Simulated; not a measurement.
# Te2O: one candidate of a structure search, part 2 of 3

Where does this trial cell of Te2O go when cell and atoms are let free?

DFT PBE, scalar-relativistic, plane waves, PAW. Earlier steps stand in the parts before.

## Step 3: Rough relaxation on the coarse mesh

input.yaml, as its differences from that of step 2:

```diff
@@ -22 +22,6 @@
   eigenvalues: true
+relax:
+  adjacent_minimum: "off"
+  f_tol: 0.04
+  max_steps: 70
+  cell: { stress_tol: 0.4 }
```

Launch:

```
> dft run input.yaml --threads 1 --pin off --max-ram 2560MiB --backend cpu --events-out ev --progress --plain --runs-dir out
```

The log of the run:

```text
Warning: RAYON_NUM_THREADS=1 ignored (pool sized by the plan → 1); use --threads N
Engine: dft, x86_64-unknown-linux-gnu
Pseudopotentials: kind: paw
Pseudopotential: Te, paw, valence charge 16, recommended cutoff 420 eV (normal), Te.paw
Pseudopotential: O, paw, valence charge 6, recommended cutoff 420 eV (normal), O.paw
Functional definition: PBE
  parameter kappa = 0.804
  parameter beta = 0.06672455060314922
  exchange = pbe_x(kappa = kappa, mu = beta*pi^2/3)
  correlation = pbe_c(beta = beta)
Crystal: 3 atoms, lattice volume = 88.296 Å³
Basis set: ecut = 420 eV, 1755 PW (Γ), exchange–correlation on 48×48×120 points (8 copies of the dense FFT grid, shifted against one another)
Bands: 23, of which v1, the nominal top of the filled ones, is band 19 counted from 1 (18 counted from 0)
Symmetry: 16 space group operations
Space group: P4/mmm (ITA 123), of the structure as read, at distance tolerance 4.5e-5 Å
k-points: 20 of 72
Non-local potential: Te, projectors of the file, l = 0: 2, l = 1: 2, l = 2: 2, l = 3: 2
Non-local potential: O, projectors of the file, l = 0: 2, l = 1: 2, l = 2: 1
PAW form: soft (Blöchl's): semilocal exchange-correlation on the pseudo side does not see the compensation charge
PAW one-centre angular grid: Te, 590 points (default); XC on 64 Gauss nodes
PAW one-centre angular grid: O, 110 points (default); XC on 64 Gauss nodes
Initial density: superposition of atomic densities (neutral atoms: chi_scale 0, normalization atom), corrected by the library's trained network
Initial wavefunctions: pseudopotential atomic-orbital guess
Functional: x = pbe(κ = 0.804, μ = 0.2195149727645171), c = pbe(β = 0.06672455060314922)
SCF iter   1: F=—  HF=-14522.213460 eV  |F-HF|=—  |Δ(HF+E_count)|=         —  Δρ=2.50e-2  dr2=1.38e0  ethr=1.77e-3  ⟨swp⟩=6.8  Hψ=2161  notcnv=0
preconditioner: auto → LDOS  [metal: Δε(μ)=0.023 eV  Ē_g=7.628 eV  σ=0.100 eV  W_gap=0.13  n_scr=18 (ndim 8)  ℏωp=16.8 eV  f_vac=0.028  D(μ)=4.43/eV (n_scr^D=46)  β→1.0]
SCF iter   2: F=—  HF=-14522.151001 eV  |F-HF|=—  |Δ(HF+E_count)|=   6.25e-2  Δρ=1.04e-2  dr2=8.66e-2  ethr=1.77e-3  ⟨swp⟩=2.0  Hψ=687  notcnv=0  defer=1
SCF iter   3: F=—  HF=-14522.154668 eV  |F-HF|=—  |Δ(HF+E_count)|=   3.67e-3  Δρ=4.55e-3  dr2=4.04e-2  ethr=2.28e-4  ⟨swp⟩=3.0  Hψ=831  notcnv=0  defer=2
SCF iter   4: F=—  HF=-14522.153139 eV  |F-HF|=—  |Δ(HF+E_count)|=   1.53e-3  Δρ=1.61e-3  dr2=5.83e-3  ethr=1.06e-4  ⟨swp⟩=1.0  Hψ=474  notcnv=0  defer=2
SCF iter   5: F=—  HF=-14522.153015 eV  |F-HF|=—  |Δ(HF+E_count)|=   1.23e-4  Δρ=1.98e-4  dr2=6.85e-5  ethr=1.53e-5  ⟨swp⟩=1.0  Hψ=458  notcnv=0  defer=2
SCF iter   6: F=—  HF=-14522.153009 eV  |F-HF|=—  |Δ(HF+E_count)|=   6.16e-6  Δρ=1.53e-4  dr2=1.44e-5  ethr=1.80e-7  ⟨swp⟩=3.0  Hψ=955  notcnv=0  defer=2
SCF iter   7: F=—  HF=-14522.153011 eV  |F-HF|=—  |Δ(HF+E_count)|=   1.93e-6  Δρ=5.21e-5  dr2=5.03e-6  ethr=3.80e-8  ⟨swp⟩=2.1  Hψ=782  notcnv=0  defer=2
SCF iter   8: F=—  HF=-14522.153012 eV  |F-HF|=—  |Δ(HF+E_count)|=   8.59e-7  Δρ=2.22e-5  dr2=9.48e-7  ethr=1.32e-8  ⟨swp⟩=1.8  Hψ=475  notcnv=0  defer=2
SCF iter   9: F=-14522.153012 eV  HF=-14522.153012 eV  |F-HF|=3.80e-9  |Δ(HF+E_count)|=   1.49e-8  Δρ=3.40e-6  dr2=6.18e-9  ethr=2.63e-10  ⟨swp⟩=4.5  Hψ=1696  notcnv=0
SCF 1 converged in 9 iterations: F = -14522.153012 eV  dr2 = 6.18e-9
relax step   1: F+E_penalty+E_count = -14522.15301201 eV  Δ(F+E_penalty+E_count) = +0.000e0 eV  max|allowed force component| = 6.339e-1 eV/Å  Δτ_max = 0.0000 Å  P = -10.873 GPa  Ω = 88.296 Å³  (9 SCF iters, dr2 threshold 1.00e-7 eV, accepted)
Crystal: 3 atoms, lattice volume = 79.549 Å³
Basis set: ecut = 420 eV, 1555 PW (Γ), exchange–correlation on 48×48×120 points (8 copies of the dense FFT grid, shifted against one another)
Initial density: handed on by an earlier stage of this run
Initial wavefunctions: those handed on with the density
iter 1 solved again at ethr=4.04e-5 eV; its pass at ethr=3.10e-3 eV (dr2=1.53e-2 eV) is discarded
SCF iter   1: F=—  HF=-14522.902492 eV  |F-HF|=—  |Δ(HF+E_count)|=         —  Δρ=3.23e-3  dr2=1.44e-2  ethr=4.04e-5  ⟨swp⟩=2.0  Hψ=2706  notcnv=0
preconditioner: auto → LDOS  [metal: Δε(μ)=0.050 eV  Ē_g=7.960 eV  σ=0.100 eV  W_gap=0.27  n_scr=16 (ndim 8)  ℏωp=17.7 eV  f_vac=0.024  D(μ)=4.38/eV (n_scr^D=46)  β→1.0]
SCF iter   2: F=—  HF=-14522.900677 eV  |F-HF|=—  |Δ(HF+E_count)|=   1.82e-3  Δρ=1.92e-3  dr2=4.72e-3  ethr=3.80e-5  ⟨swp⟩=2.9  Hψ=893  notcnv=0
SCF iter   3: F=—  HF=-14522.900642 eV  |F-HF|=—  |Δ(HF+E_count)|=   3.49e-5  Δρ=7.75e-4  dr2=8.54e-4  ethr=1.24e-5  ⟨swp⟩=2.0  Hψ=820  notcnv=0
SCF iter   4: F=—  HF=-14522.900455 eV  |F-HF|=—  |Δ(HF+E_count)|=   1.87e-4  Δρ=1.64e-4  dr2=4.73e-5  ethr=2.25e-6  ⟨swp⟩=2.2  Hψ=818  notcnv=0
SCF iter   5: F=—  HF=-14522.900459 eV  |F-HF|=—  |Δ(HF+E_count)|=   3.96e-6  Δρ=6.68e-5  dr2=5.49e-6  ethr=1.24e-7  ⟨swp⟩=2.4  Hψ=618  notcnv=0
SCF iter   6: F=-14522.900459 eV  HF=-14522.900459 eV  |F-HF|=1.16e-8  |Δ(HF+E_count)|=   4.76e-7  Δρ=9.91e-6  dr2=9.07e-8  ethr=7.89e-10  ⟨swp⟩=5.9  Hψ=2388  notcnv=0
SCF 2 converged in 6 iterations: F = -14522.900459 eV  dr2 = 9.07e-8
relax step   2: F+E_penalty+E_count = -14522.90045887 eV  Δ(F+E_penalty+E_count) = -7.474e-1 eV  max|allowed force component| = 7.235e-1 eV/Å  Δτ_max = 0.0734 Å  P = -10.203 GPa  Ω = 79.549 Å³  energy of the carried Pulay correction = +8.815e-3 eV  (6 SCF iters, dr2 threshold 3.00e-7 eV, accepted)
Crystal: 3 atoms, lattice volume = 72.111 Å³
Basis set: ecut = 420 eV, 1417 PW (Γ), exchange–correlation on 48×48×120 points (8 copies of the dense FFT grid, shifted against one another)
iter 1 solved again at ethr=6.48e-5 eV; its pass at ethr=3.10e-3 eV (dr2=2.46e-2 eV) is discarded
SCF iter   1: F=—  HF=-14523.501489 eV  |F-HF|=—  |Δ(HF+E_count)|=         —  Δρ=4.14e-3  dr2=2.35e-2  ethr=6.48e-5  ⟨swp⟩=2.0  Hψ=2701  notcnv=0
preconditioner: auto → LDOS  [metal: Δε(μ)=0.047 eV  Ē_g=8.457 eV  σ=0.100 eV  W_gap=0.26  n_scr=16 (ndim 8)  ℏωp=18.6 eV  f_vac=0.024  D(μ)=3.45/eV (n_scr^D=30)  β→1.0]
SCF iter   2: F=—  HF=-14523.496826 eV  |F-HF|=—  |Δ(HF+E_count)|=   4.66e-3  Δρ=1.80e-3  dr2=1.94e-3  ethr=6.19e-5  ⟨swp⟩=2.0  Hψ=699  notcnv=0
SCF iter   3: F=—  HF=-14523.497245 eV  |F-HF|=—  |Δ(HF+E_count)|=   4.18e-4  Δρ=9.60e-4  dr2=1.53e-3  ethr=5.10e-6  ⟨swp⟩=2.0  Hψ=835  notcnv=0
SCF iter   4: F=—  HF=-14523.496922 eV  |F-HF|=—  |Δ(HF+E_count)|=   3.23e-4  Δρ=2.08e-4  dr2=3.99e-5  ethr=4.03e-6  ⟨swp⟩=2.0  Hψ=791  notcnv=0
SCF iter   5: F=—  HF=-14523.496943 eV  |F-HF|=—  |Δ(HF+E_count)|=   2.12e-5  Δρ=7.87e-5  dr2=1.34e-5  ethr=1.05e-7  ⟨swp⟩=2.0  Hψ=821  notcnv=0
SCF iter   6: F=—  HF=-14523.496942 eV  |F-HF|=—  |Δ(HF+E_count)|=   3.54e-7  Δρ=3.65e-5  dr2=1.87e-6  ethr=3.53e-8  ⟨swp⟩=2.1  Hψ=548  notcnv=0
SCF iter   7: F=-14523.496942 eV  HF=-14523.496942 eV  |F-HF|=1.67e-8  |Δ(HF+E_count)|=   1.90e-8  Δρ=8.44e-6  dr2=4.70e-8  ethr=7.89e-10  ⟨swp⟩=6.9  Hψ=1999  notcnv=0
SCF 3 converged in 7 iterations: F = -14523.496942 eV  dr2 = 4.70e-8
relax step   3: F+E_penalty+E_count = -14523.49694238 eV  Δ(F+E_penalty+E_count) = -5.965e-1 eV  max|allowed force component| = 3.508e-1 eV/Å  Δτ_max = 0.0950 Å  P = -7.654 GPa  Ω = 72.111 Å³  energy of the carried Pulay correction = +1.707e-2 eV  (7 SCF iters, dr2 threshold 3.00e-7 eV, accepted)
Crystal: 3 atoms, lattice volume = 65.514 Å³
Basis set: ecut = 420 eV, 1271 PW (Γ), exchange–correlation on 48×48×120 points (8 copies of the dense FFT grid, shifted against one another)
iter 1 solved again at ethr=1.09e-4 eV; its pass at ethr=3.10e-3 eV (dr2=4.15e-2 eV) is discarded
SCF iter   1: F=—  HF=-14523.809070 eV  |F-HF|=—  |Δ(HF+E_count)|=         —  Δρ=3.24e-3  dr2=4.13e-2  ethr=1.09e-4  ⟨swp⟩=1.9  Hψ=2587  notcnv=0
preconditioner: auto → LDOS  [metal: Δε(μ)=0.055 eV  Ē_g=8.940 eV  σ=0.100 eV  W_gap=0.30  n_scr=16 (ndim 8)  ℏωp=19.5 eV  f_vac=0.015  D(μ)=2.56/eV (n_scr^D=16)  β→1.0]
SCF iter   2: F=—  HF=-14523.803775 eV  |F-HF|=—  |Δ(HF+E_count)|=   5.30e-3  Δρ=3.28e-3  dr2=7.22e-3  ethr=1.09e-4  ⟨swp⟩=3.0  Hψ=931  notcnv=0
SCF iter   3: F=—  HF=-14523.802700 eV  |F-HF|=—  |Δ(HF+E_count)|=   1.08e-3  Δρ=1.25e-3  dr2=3.01e-3  ethr=1.90e-5  ⟨swp⟩=2.0  Hψ=897  notcnv=0
SCF iter   4: F=—  HF=-14523.802243 eV  |F-HF|=—  |Δ(HF+E_count)|=   4.57e-4  Δρ=4.17e-4  dr2=5.82e-4  ethr=7.93e-6  ⟨swp⟩=1.9  Hψ=762  notcnv=0
SCF iter   5: F=—  HF=-14523.802155 eV  |F-HF|=—  |Δ(HF+E_count)|=   8.80e-5  Δρ=1.11e-4  dr2=3.52e-5  ethr=1.53e-6  ⟨swp⟩=2.1  Hψ=521  notcnv=0
SCF iter   6: F=—  HF=-14523.802164 eV  |F-HF|=—  |Δ(HF+E_count)|=   8.30e-6  Δρ=2.98e-5  dr2=9.10e-7  ethr=9.25e-8  ⟨swp⟩=2.1  Hψ=590  notcnv=0
SCF iter   7: F=-14523.802164 eV  HF=-14523.802164 eV  |F-HF|=7.69e-9  |Δ(HF+E_count)|=   1.11e-7  Δρ=3.97e-6  dr2=5.27e-9  ethr=7.89e-10  ⟨swp⟩=7.0  Hψ=1999  notcnv=0
SCF 4 converged in 7 iterations: F = -14523.802164 eV  dr2 = 5.27e-9
relax step   4: F+E_penalty+E_count = -14523.80216362 eV  Δ(F+E_penalty+E_count) = -3.052e-1 eV  max|allowed force component| = 1.397e-1 eV/Å  Δτ_max = 0.0218 Å  P = -3.146 GPa  Ω = 65.514 Å³  energy of the carried Pulay correction = +2.506e-2 eV  (7 SCF iters, dr2 threshold 3.00e-7 eV, accepted)
Crystal: 3 atoms, lattice volume = 61.183 Å³
Basis set: ecut = 420 eV, 1183 PW (Γ), exchange–correlation on 48×48×120 points (8 copies of the dense FFT grid, shifted against one another)
iter 1 solved again at ethr=5.43e-5 eV; its pass at ethr=3.10e-3 eV (dr2=2.06e-2 eV) is discarded
SCF iter   1: F=—  HF=-14523.941387 eV  |F-HF|=—  |Δ(HF+E_count)|=         —  Δρ=4.42e-3  dr2=2.24e-2  ethr=5.43e-5  ⟨swp⟩=2.0  Hψ=2680  notcnv=0
preconditioner: auto → none  [insulator: Δε(μ)=0.344 eV  Ē_g=9.234 eV  σ=0.100 eV  W_gap=0.63  n_scr=16 (ndim 8)  ℏωp=20.1 eV  f_vac=0.004  D(μ)=2.97/eV (n_scr^D=30)  ε∞_Penn≈5.8]
SCF iter   2: F=—  HF=-14523.939203 eV  |F-HF|=—  |Δ(HF+E_count)|=   2.18e-3  Δρ=2.30e-3  dr2=9.51e-3  ethr=5.43e-5  ⟨swp⟩=2.0  Hψ=897  notcnv=0
SCF iter   3: F=—  HF=-14523.937332 eV  |F-HF|=—  |Δ(HF+E_count)|=   1.87e-3  Δρ=1.20e-3  dr2=4.32e-4  ethr=2.50e-5  ⟨swp⟩=3.0  Hψ=824  notcnv=0
SCF iter   4: F=—  HF=-14523.937454 eV  |F-HF|=—  |Δ(HF+E_count)|=   1.22e-4  Δρ=2.52e-4  dr2=1.44e-5  ethr=1.14e-6  ⟨swp⟩=2.1  Hψ=596  notcnv=0
SCF iter   5: F=—  HF=-14523.937482 eV  |F-HF|=—  |Δ(HF+E_count)|=   2.77e-5  Δρ=2.61e-5  dr2=2.90e-7  ethr=3.78e-8  ⟨swp⟩=2.0  Hψ=616  notcnv=0
SCF iter   6: F=-14523.937482 eV  HF=-14523.937482 eV  |F-HF|=9.70e-9  |Δ(HF+E_count)|=   1.03e-7  Δρ=5.04e-6  dr2=1.85e-8  ethr=7.62e-10  ⟨swp⟩=4.1  Hψ=2110  notcnv=0
SCF 5 converged in 6 iterations: F = -14523.937482 eV  dr2 = 1.85e-8
relax step   5: F+E_penalty+E_count = -14523.93748206 eV  Δ(F+E_penalty+E_count) = -1.353e-1 eV  max|allowed force component| = 3.464e-3 eV/Å  Δτ_max = 0.0804 Å  P = +0.313 GPa  Ω = 61.183 Å³  energy of the carried Pulay correction = +3.069e-2 eV  (6 SCF iters, dr2 threshold 3.00e-7 eV, accepted)
Crystal: 3 atoms, lattice volume = 61.036 Å³
Basis set: ecut = 420 eV, 1197 PW (Γ), exchange–correlation on 48×48×120 points (8 copies of the dense FFT grid, shifted against one another)
iter 1 solved again at ethr=6.53e-6 eV; its pass at ethr=3.10e-3 eV (dr2=2.48e-3 eV) is discarded
SCF iter   1: F=—  HF=-14523.944777 eV  |F-HF|=—  |Δ(HF+E_count)|=         —  Δρ=2.01e-3  dr2=2.75e-3  ethr=6.53e-6  ⟨swp⟩=1.9  Hψ=2791  notcnv=0
preconditioner: auto → Kerker (q_TF=auto, 2.521 Å⁻¹)  [metal: Δε(μ)=0.058 eV  Ē_g=9.255 eV  σ=0.100 eV  W_gap=0.32  n_scr=16 (ndim 8)  ℏωp=20.2 eV  f_vac=0.007  D(μ)=2.29/eV (n_scr^D=16)]
SCF iter   2: F=—  HF=-14523.944315 eV  |F-HF|=—  |Δ(HF+E_count)|=   4.62e-4  Δρ=1.17e-3  dr2=1.06e-3  ethr=6.53e-6  ⟨swp⟩=1.0  Hψ=460  notcnv=0
SCF iter   3: F=—  HF=-14523.944048 eV  |F-HF|=—  |Δ(HF+E_count)|=   2.68e-4  Δρ=1.53e-4  dr2=1.76e-5  ethr=2.80e-6  ⟨swp⟩=2.0  Hψ=601  notcnv=0
SCF iter   4: F=—  HF=-14523.944059 eV  |F-HF|=—  |Δ(HF+E_count)|=   1.08e-5  Δρ=5.36e-5  dr2=2.33e-6  ethr=4.63e-8  ⟨swp⟩=2.2  Hψ=654  notcnv=0
SCF iter   5: F=—  HF=-14523.944059 eV  |F-HF|=—  |Δ(HF+E_count)|=   2.00e-7  Δρ=1.49e-5  dr2=5.43e-7  ethr=6.14e-9  ⟨swp⟩=2.6  Hψ=817  notcnv=0
SCF iter   6: F=-14523.944059 eV  HF=-14523.944059 eV  |F-HF|=2.15e-8  |Δ(HF+E_count)|=   2.22e-8  Δρ=6.61e-6  dr2=7.51e-8  ethr=7.89e-10  ⟨swp⟩=5.8  Hψ=1834  notcnv=0
SCF 6 converged in 6 iterations: F = -14523.944059 eV  dr2 = 7.51e-8
relax step   6: F+E_penalty+E_count = -14523.94405879 eV  Δ(F+E_penalty+E_count) = -6.577e-3 eV  max|allowed force component| = 3.275e-2 eV/Å  Δτ_max = 0.0008 Å  P = +0.568 GPa  Ω = 61.036 Å³  energy of the carried Pulay correction = +3.089e-2 eV  (6 SCF iters, dr2 threshold 3.00e-7 eV, accepted)
Crystal: 3 atoms, lattice volume = 61.480 Å³
Basis set: ecut = 420 eV, 1205 PW (Γ), exchange–correlation on 48×48×120 points (8 copies of the dense FFT grid, shifted against one another)
iter 1 solved again at ethr=6.21e-7 eV; its pass at ethr=3.10e-3 eV (dr2=2.36e-4 eV) is discarded
SCF iter   1: F=—  HF=-14523.945115 eV  |F-HF|=—  |Δ(HF+E_count)|=         —  Δρ=6.70e-4  dr2=3.08e-4  ethr=6.21e-7  ⟨swp⟩=2.5  Hψ=2787  notcnv=0
preconditioner: auto → none  [insulator: Δε(μ)=0.317 eV  Ē_g=9.220 eV  σ=0.100 eV  W_gap=0.53  n_scr=16 (ndim 8)  ℏωp=20.1 eV  f_vac=0.007  D(μ)=2.62/eV (n_scr^D=16)  ε∞_Penn≈5.7]
SCF iter   2: F=—  HF=-14523.945052 eV  |F-HF|=—  |Δ(HF+E_count)|=   6.31e-5  Δρ=2.39e-4  dr2=3.15e-5  ethr=6.21e-7  ⟨swp⟩=2.1  Hψ=569  notcnv=0
SCF iter   3: F=—  HF=-14523.945062 eV  |F-HF|=—  |Δ(HF+E_count)|=   1.05e-5  Δρ=1.01e-4  dr2=2.17e-5  ethr=8.29e-8  ⟨swp⟩=2.0  Hψ=838  notcnv=0
SCF iter   4: F=—  HF=-14523.945059 eV  |F-HF|=—  |Δ(HF+E_count)|=   3.91e-6  Δρ=3.93e-5  dr2=4.48e-7  ethr=5.70e-8  ⟨swp⟩=2.5  Hψ=734  notcnv=0
iter 5 did not close the SCF: its close was put off for the readings that it lacked (scf_convergence_deferred on its scf_iter line)
SCF iter   5: F=-14523.945059 eV  HF=-14523.945059 eV  |F-HF|=1.80e-9  |Δ(HF+E_count)|=   2.37e-7  Δρ=4.43e-6  dr2=9.48e-9  ethr=1.18e-9  ⟨swp⟩=2.1  Hψ=595  notcnv=0
SCF iter   6: F=-14523.945059 eV  HF=-14523.945059 eV  |F-HF|=1.96e-9  |Δ(HF+E_count)|=   3.38e-9  Δρ=1.33e-6  dr2=2.15e-9  ethr=2.50e-11  ⟨swp⟩=2.6  Hψ=1705  notcnv=0
SCF 7 converged in 6 iterations: F = -14523.945059 eV  dr2 = 2.15e-9
relax step   7: F+E_penalty+E_count = -14523.94505875 eV  Δ(F+E_penalty+E_count) = -1.000e-3 eV  max|allowed force component| = 1.433e-2 eV/Å  Δτ_max = 0.0008 Å  P = -0.051 GPa  Ω = 61.480 Å³  energy of the carried Pulay correction = +3.030e-2 eV  (6 SCF iters, dr2 threshold 3.00e-7 eV, accepted)
Basis set: ecut = 420 eV, 1205 PW (Γ), exchange–correlation on 48×48×90 points (8 copies of the dense FFT grid, shifted against one another)
Initial wavefunctions: pseudopotential atomic-orbital guess (no wavefunctions were taken with the density)
iter 1 solved again at ethr=2.36e-7 eV; its pass at ethr=3.10e-3 eV (dr2=8.97e-5 eV) is discarded
SCF iter   1: F=—  HF=-14523.937256 eV  |F-HF|=—  |Δ(HF+E_count)|=         —  Δρ=5.20e-4  dr2=2.56e-5  ethr=2.36e-7  ⟨swp⟩=3.0  Hψ=3304  notcnv=0
preconditioner: auto → none  [insulator: Δε(μ)=0.314 eV  Ē_g=9.218 eV  σ=0.100 eV  W_gap=0.52  n_scr=16 (ndim 8)  ℏωp=20.1 eV  f_vac=0.007  D(μ)=2.61/eV (n_scr^D=16)  ε∞_Penn≈5.8]
SCF iter   2: F=—  HF=-14523.937318 eV  |F-HF|=—  |Δ(HF+E_count)|=   6.22e-5  Δρ=2.37e-4  dr2=4.68e-6  ethr=6.75e-8  ⟨swp⟩=2.0  Hψ=636  notcnv=0
SCF iter   3: F=—  HF=-14523.937330 eV  |F-HF|=—  |Δ(HF+E_count)|=   1.18e-5  Δρ=4.10e-5  dr2=2.16e-6  ethr=1.23e-8  ⟨swp⟩=2.9  Hψ=820  notcnv=0
SCF iter   4: F=—  HF=-14523.937329 eV  |F-HF|=—  |Δ(HF+E_count)|=   9.88e-7  Δρ=2.12e-5  dr2=1.60e-7  ethr=5.68e-9  ⟨swp⟩=2.5  Hψ=821  notcnv=0
SCF iter   5: F=—  HF=-14523.937329 eV  |F-HF|=—  |Δ(HF+E_count)|=   9.71e-8  Δρ=4.32e-6  dr2=8.71e-9  ethr=4.20e-10  ⟨swp⟩=2.2  Hψ=633  notcnv=0
SCF iter   6: F=-14523.937329 eV  HF=-14523.937329 eV  |F-HF|=3.11e-10  |Δ(HF+E_count)|=   4.88e-9  Δρ=7.56e-7  dr2=5.16e-10  ethr=5.05e-12  ⟨swp⟩=5.7  Hψ=1728  notcnv=0
SCF 8 converged in 6 iterations: F = -14523.937329 eV  dr2 = 5.16e-10
relax step   8: F+E_penalty+E_count = -14523.93732914 eV  Δ(F+E_penalty+E_count) = +7.730e-3 eV  max|allowed force component| = 1.272e-2 eV/Å  Δτ_max = 0.0000 Å  P = -0.264 GPa  Ω = 61.480 Å³  stress off target by 3.24e-1 GPa  SCF on the basis re-selected at this cell (its energy is not comparable with the rows above)  (6 SCF iters)
basis re-selected at this cell: Δ(F+E_penalty+E_count) = +7.730e-3 eV, ΔP = -0.212 GPa vs the last step (what re-selecting the basis moved, of the pressure what is left beyond the Pulay correction that the steps carried, after the strain that the cell walked since its last selection, with what the two solves' SCF thresholds leave and, on support functions, any second-order correction that the steps lacked; it is no measure of the basis error at this ecutwfc). The dense FFT grid was sized anew with the basis: this SCF ran on 24×24×45 points, the steps before it on 24×24×60, so part of this shift can come from that change (see relax.cell in the input reference). This SCF's stress stands 3.24e-1 GPa from its target on what of the cell is left free (relax.cell.stress_tol is 4.00e-1 GPa) and its largest allowed force component is 1.27e-2 eV/Å (relax.f_tol is 4.00e-2 eV/Å): within both
SCF converged after 6 iterations
Free energy (F): -14523.937329 eV
Harris-Foulkes:  -14523.937329 eV  (|F-HF|=3.11e-10)
Internal energy: -14523.924252 eV  (E = F + TS)
E sigma→0 (E₀):  -14523.930791 eV
Entropy (-TS):   -0.013077 eV (-4.359 meV/atom)
Fermi energy:    11.197584 eV
--- Per-component energies (eV) ---
  E_band       = -436.024715
  E_kinetic    = 531.864792
  E_local      = -2316.075353  (includes V_loc(G=0)·N_el)
  E_nonlocal   = -573.298099
  E_hartree    = 1507.391840
  E_xc         = -321.602979
  E_vxc        = -301.368131  (∫ρ·V_xc dr)
  E_paw        = -9480.130267  (= ΣΔE_a)
  E_vpaw       = -791.933645  (= ΣTr[D̂ρ^β])
  E_aug_tail   = 0.001955  (compensation charges beyond the density's cutoff)
  E_ewald      = -3872.076142
  E_smearing   = -0.013077  (= −TS)
  E_closure    = 0.000000  (closes the sum)
  Σ components = -14523.937329   (vs F -14523.937329, Δ=0.00e0)
--- Forces (eV/Å), atoms counted from 1 ---
  atom   1  Te     0.00000000    -0.00000000     0.01271919
  atom   2  Te    -0.00000000     0.00000000    -0.01271919
  atom   3  O      0.00000000    -0.00000000     0.00000000
  max |Σ_I F_I| component: 3.47e-18 eV/Å
--- Stress (GPa, compression-positive) ---
       -0.233214       0.000000       0.000000
        0.000000      -0.233214      -0.000000
        0.000000      -0.000000      -0.324311
  P = ⅓ Tr σ = -0.2636 GPa (-2.636 kbar)
--- Band table (eV; the first three rows and the last of 20) ---
  k-point 0: bands = ["-26.4035", "-26.4019", "-26.3535", "-26.3045", "-26.3035", "-26.3015", "-26.2972", "-26.2972", "-26.2841", "-26.2841", "-6.3717", "-1.7511", "-1.4204", "6.6925", "8.8242", "9.3035", "9.3035", "13.6826", "14.0775", "14.0775", "14.2718", "14.2718", "17.2042"]
  k-point 1: bands = ["-26.4031", "-26.4023", "-26.3392", "-26.3158", "-26.3042", "-26.3038", "-26.2937", "-26.2937", "-26.2875", "-26.2875", "-6.3315", "-2.4757", "-0.5900", "6.3586", "9.3397", "9.3397", "9.8021", "11.5080", "13.4334", "13.4334", "14.9533", "14.9533", "18.2125"]
  k-point 2: bands = ["-26.3887", "-26.3860", "-26.3450", "-26.3103", "-26.3093", "-26.3039", "-26.2966", "-26.2940", "-26.2901", "-26.2836", "-6.1826", "-1.5515", "-1.0299", "6.2612", "8.7180", "9.2249", "9.4621", "11.6237", "11.6519", "14.0757", "14.2260", "14.6174", "17.6633"]
  k-point 19: bands = ["-26.3548", "-26.3544", "-26.3169", "-26.3169", "-26.3101", "-26.3101", "-26.2901", "-26.2659", "-26.2645", "-26.2641", "-5.1449", "1.9769", "2.5045", "5.9383", "5.9383", "7.0314", "7.0314", "8.6863", "10.6741", "10.6741", "11.0986", "11.9698", "15.2053"]
--- Relaxed structure (7 steps of the walk, 7 accepted, 1 SCFs on fresh bases) ---
  F+E_penalty+E_count = -14523.93732914 eV   max|allowed force component| = 1.272e-2 eV/Å   (the final SCF, on the basis selected at the relaxed cell)
  cell:  # Å, volume = 61.4800 Å³
    - [3.072733356978391, 5.38887252481499e-33, 1.9647669686486232e-32]
    - [2.268998957816838e-33, 3.072733356978391, -8.455289451327468e-33]
    - [5.027975063034978e-32, -2.1179075332441324e-32, 6.511544239799154]
  atoms:
    - { symbol: Te, position: [0.5, 0.5, 0.760058577829059] }
    - { symbol: Te, position: [0.5, 0.5, 0.23994142217094105] }
    - { symbol: O, position: [-5.059651674410972e-34, 1.235945447184362e-34, 0.49999999999999994] }
```

Wall time 45 s (1 thread of Intel Xeon at 2.50GHz (Skylake/Cascade Lake), shared host); peak memory 0.39 GiB.

Relaxation path:

| step | E - E(step 1) (eV/cell) | largest force component (eV/Å) | pressure (GPa) | volume (Å³) |
| --- | --- | --- | --- | --- |
| 1 | 0.0000 | 0.6339 | -10.87 | 88.30 |
| 2 | -0.7474 | 0.7235 | -10.20 | 79.55 |
| 3 | -1.3439 | 0.3508 | -7.65 | 72.11 |
| 4 | -1.6492 | 0.1397 | -3.15 | 65.51 |
| 5 | -1.7845 | 0.0035 | 0.31 | 61.18 |
| 6 | -1.7910 | 0.0328 | 0.57 | 61.04 |
| 7 | -1.7920 | 0.0143 | -0.05 | 61.48 |
| 8 | -1.7843 | 0.0127 | -0.26 | 61.48 |

Step 1 is the start. Step 8 repeats the geometry before it on a plane-wave basis chosen anew for that cell, so its energy need not be comparable with the rows above.

|  | before | after | change |
| --- | --- | --- | --- |
| a (Å) | 3.279 | 3.073 | -6.3 % |
| b (Å) | 3.279 | 3.073 | -6.3 % |
| c (Å) | 8.213 | 6.512 | -20.7 % |
| volume (Å³/atom) | 29.43 | 20.49 | -30.4 % |
| shortest distance (Å) | 3.228 | 2.755 | -14.7 % |
| space group (0.01 Å) | P4/mmm | P4/mmm | same |

Forces and stress were held to the start's 16 operations: a distortion of lower symmetry was not tested.

[end of part 2 of 3]
